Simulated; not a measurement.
# CH8Si3: atomisation energy in Python

The task is an atomisation energy, for CH8Si3. SMILES: C[SiH]1[SiH2][SiH2]1.

Computed with an electronic-structure code, driven from Python. Level of theory: r2SCAN+D4/cc-pVTZ.

### Step 1. The system

Bond lengths: C1–Si2 1.773 Å, Si2–Si3 2.222 Å, Si2–Si4 2.280 Å, Si3–Si4 2.198 Å, C1–H5 1.145 Å, C1–H6 1.150 Å, C1–H7 1.087 Å, Si2–H8 1.455 Å, Si3–H9 1.545 Å, Si3–H10 1.496 Å, Si4–H11 1.448 Å, Si4–H12 1.516 Å. Angles (14 of 24 angles, heavy atoms first): C1–Si2–Si3 113.6°, C1–Si2–Si4 113.5°, Si3–Si2–Si4 58.4°, Si2–Si3–Si4 62.1°, Si2–Si4–Si3 59.5°, C1–Si2–H8 120.4°, Si3–Si2–H8 116.6°, Si4–Si2–H8 119.0°, Si2–C1–H5 112.4°, Si2–C1–H6 112.8°, Si2–C1–H7 117.1°, Si2–Si3–H9 116.6°, Si2–Si3–H10 117.0°, Si4–Si3–H9 118.2°.

No structure file is read: the coordinates are typed or built in the script.

### Step 2. Script

Contents of run_tae.py:

```python
"""Energy to split CH8Si3 into its atoms."""

from collections import Counter

import dft as az

params = {
    "basis_set": "cc-pVTZ",
    "xc": "r2SCAN",
    "vdw": "d4",
}


def energy(molecule, charge=0, unpaired=0):
    calc = (
        molecule.calculation()
        .basis(gaussian=params["basis_set"])
        .functional(params["xc"], dispersion=params["vdw"])
    )
    if charge:
        calc = calc.charge(charge)
    if unpaired:
        calc = calc.spin("collinear", total=unpaired)
    report = calc.run(threads=1).report
    if report["published_state_doubts"]:
        print("  doubts:", report["published_state_doubts"])
    return report["free_energy_ev"]

geometry = (
    az.Crystal.molecule()
    .atom("C", (-0.9229, 1.3647, -0.8164))
    .atom("Si", (-0.7188, 0.1335, 0.4423))
    .atom("Si", (1.4017, -0.2306, 0.9958))
    .atom("Si", (0.3999, -1.7205, -0.2717))
    .atom("H", (-1.9001, 1.2352, -1.3981))
    .atom("H", (-1.0394, 2.4249, -0.3873))
    .atom("H", (-0.1372, 1.4446, -1.5635))
    .atom("H", (-1.7011, -0.0011, 1.5069))
    .atom("H", (1.6776, -0.5936, 2.4717))
    .atom("H", (2.4324, 0.6308, 0.3381))
    .atom("H", (0.657, -1.7539, -1.6961))
    .atom("H", (-0.0721, -2.989, 0.4123))
)

# unpaired electrons of the ground-state atoms
unpaired = {"C": 2, "Si": 2, "H": 1}
counts = Counter(site.symbol for site in geometry.cartesian_sites)
atom_energy = {s: energy(az.Crystal.molecule().atom(s, (0, 0, 0)), 0, unpaired[s]) for s in counts}
whole = energy(geometry, 0, 0)
for s, e in atom_energy.items():
    print(f"{s:2s} x{counts[s]}  {e:14.5f} eV")
print(f"CH8Si3: {whole:.5f} eV")
split = sum(counts[s] * e for s, e in atom_energy.items()) - whole
print(f"atomisation energy (no zero-point term): {96.485332 * split:.1f} kJ/mol, {split / sum(counts.values()):.3f} eV an atom")
```

### Step 3. The calls as engine input

The engine receives this input (first run):

```yaml
crystal:
  periodic: [false, false, false]
  atoms:
    - { symbol: C, position_ang: [0.0, 0.0, 0.0] }
basis:
  gaussian:
    orbitals: cc-pVTZ
hamiltonian:
  xc: r2scan
  dispersion: d4
magnetization:
  spin_polarized: true
  initial_magnetization: 2.0
```

### Step 4. Launch

Launch:

```
> python run_tae.py
```

The log of the run:

```text
C  x1     -1029.46360 eV
Si x3     -7873.51220 eV
H  x8       -13.60373 eV
CH8Si3: -24797.44837 eV
atomisation energy (no zero-point term): 3726.1 kJ/mol, 3.218 eV an atom
```

It took 22 s on 1 thread of Arm Neoverse V1, shared host; peak memory 0.41 GiB.

### Step 5. Inputs of later runs

The engine's inputs for the other runs:

Run 2, against run 1:

```diff
@@ -4 +4 @@
-    - { symbol: C, position_ang: [0.0, 0.0, 0.0] }
+    - { symbol: Si, position_ang: [0.0, 0.0, 0.0] }
```

Run 3, against run 1:

```diff
@@ -4 +4 @@
-    - { symbol: C, position_ang: [0.0, 0.0, 0.0] }
+    - { symbol: H, position_ang: [0.0, 0.0, 0.0] }
@@ -13 +13 @@
-  initial_magnetization: 2.0
+  initial_magnetization: 1.0
```

Run 4, against run 1:

```diff
@@ -4 +4,12 @@
-    - { symbol: C, position_ang: [0.0, 0.0, 0.0] }
+    - { symbol: C, position_ang: [-0.9229, 1.3647, -0.8164] }
+    - { symbol: Si, position_ang: [-0.7188, 0.1335, 0.4423] }
+    - { symbol: Si, position_ang: [1.4017, -0.2306, 0.9958] }
+    - { symbol: Si, position_ang: [0.3999, -1.7205, -0.2717] }
+    - { symbol: H, position_ang: [-1.9001, 1.2352, -1.3981] }
+    - { symbol: H, position_ang: [-1.0394, 2.4249, -0.3873] }
+    - { symbol: H, position_ang: [-0.1372, 1.4446, -1.5635] }
+    - { symbol: H, position_ang: [-1.7011, -0.0011, 1.5069] }
+    - { symbol: H, position_ang: [1.6776, -0.5936, 2.4717] }
+    - { symbol: H, position_ang: [2.4324, 0.6308, 0.3381] }
+    - { symbol: H, position_ang: [0.657, -1.7539, -1.6961] }
+    - { symbol: H, position_ang: [-0.0721, -2.989, 0.4123] }
@@ -11,3 +21,0 @@
-magnetization:
-  spin_polarized: true
-  initial_magnetization: 2.0
```

### Step 6. Run by run

From the records of these 4 runs:

```tsv
run	system	unpaired or total moment	energy (eV)	<S²>	SCF cycles	CPU time (s)
1	C	2	-1029.4636	2.01	27	0.73
2	Si	2	-7873.5122	2.01	53	3.3
3	H	1	-13.6037	0.75	8	0.3
4	CH8Si3	not set	-24797.4484	0.00	17	17
```

Totals carry meaning only in balanced differences at one level of theory.

### Step 7. Results

| quantity | value |
| --- | --- |
| atomisation energy, no zero point | 3726.1 kJ/mol |
| runs compared | 4 |

What this shows: Zero-point motion and spin-orbit terms of the atoms are left out, and both would lower it. 3726.1 kJ/mol from the electronic energies, without the zero-point term. Caveats:
- The geometry is a force-field or estimated start, not a minimum of this method, and the basis set is short of its limit. All parts are taken at fixed geometry, without zero-point energy.
- For Al to Cl the sets with a tight d function, cc-pV(X+d)Z, are usual.
